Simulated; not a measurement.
# Br₂H₂OSi with the probe Na+: a probe moved round a molecule

The runs use an electronic-structure code; RKS PBE-D4/def2-SVP.

## 1. Starting geometry

SMILES `O[SiH](Br)Br`, 6 atoms, charge 0, spin multiplicity 1.

Atoms are counted from 1 here; the program's logs count them from 0.

Bond lengths: O1–Si2 1.661 Å, O1–H5 0.975 Å, Si2–Br3 2.237 Å, Si2–Br4 2.237 Å, Si2–H6 1.488 Å. Angles: Si2–O1–H5 116.8°, O1–Si2–Br3 111.4°, O1–Si2–Br4 111.4°, O1–Si2–H6 106.4°, Br3–Si2–Br4 107.9°, Br3–Si2–H6 109.8°, Br4–Si2–H6 109.8°.

As a file:

```
O     0.5019    1.2529   -0.3488
Si    0.0248   -0.1866    0.3276
Br    0.9604   -1.9300   -0.7152
Br   -2.1956   -0.4381    0.2314
H     0.2836    1.3897   -1.2886
H     0.4670   -0.1518    1.7475
```

This geometry comes from a loose relaxation at PBE in a small basis, which is not shown.

## 3. The grid

The probe is moved over the plane through the molecule's long axis and the normal of its main plane (x and y are the axes of that plane, centred on the molecule).

First coordinate, x of the probe's Na atom: 9 values from −4.52 Å. Second coordinate, z of the probe's Na atom: 11 values from −5.65 Å.

Nothing else is relaxed (molecule and probe rigid). Energies count from molecule and probe far apart, each relaxed in its own basis (no counterpoise correction). Points are written as (first, second).

The probe Na+ moves over a plane: the plane through the molecule's long axis and the normal of its main plane. The molecule is turned into the frame of its main axes, as the inputs below show.

(The set-up runs are not shown.)

## 4. The run at (−3.39 Å, 2.26 Å)

input.yaml

```yaml
crystal:
  periodic: [false, false, false]
  atoms:
    - { symbol: O, position_ang: [-0.000528, -1.72042, -0.205857] }
    - { symbol: Si, position_ang: [-3.0e-06, -0.204974, 0.473027] }
    - { symbol: Br, position_ang: [-1.808392, 0.96309, -0.133575] }
    - { symbol: Br, position_ang: [1.808923, 0.962304, -0.133595] }
    - { symbol: H, position_ang: [0.000481, -1.764974, -1.179276] }
    - { symbol: H, position_ang: [-0.000303, -0.404445, 1.946955] }
    - { symbol: Na, position_ang: [-3.39, 0.0, 2.26] }
total_charge: 1
basis:
  gaussian: { orbitals: def2-SVP }
hamiltonian:
  xc: pbe
  dispersion: d4
output:
  forces: true
```

On the command line:

```sh
$ dft run input.yaml --threads 1 --pin off --max-ram 2560MiB --backend cpu --events-out ev --progress --plain --runs-dir out
```

What time and memory should one allow on 1 thread of Arm Neoverse V1, shared host?

About 6.3 s, with a peak of 0.17 GiB.
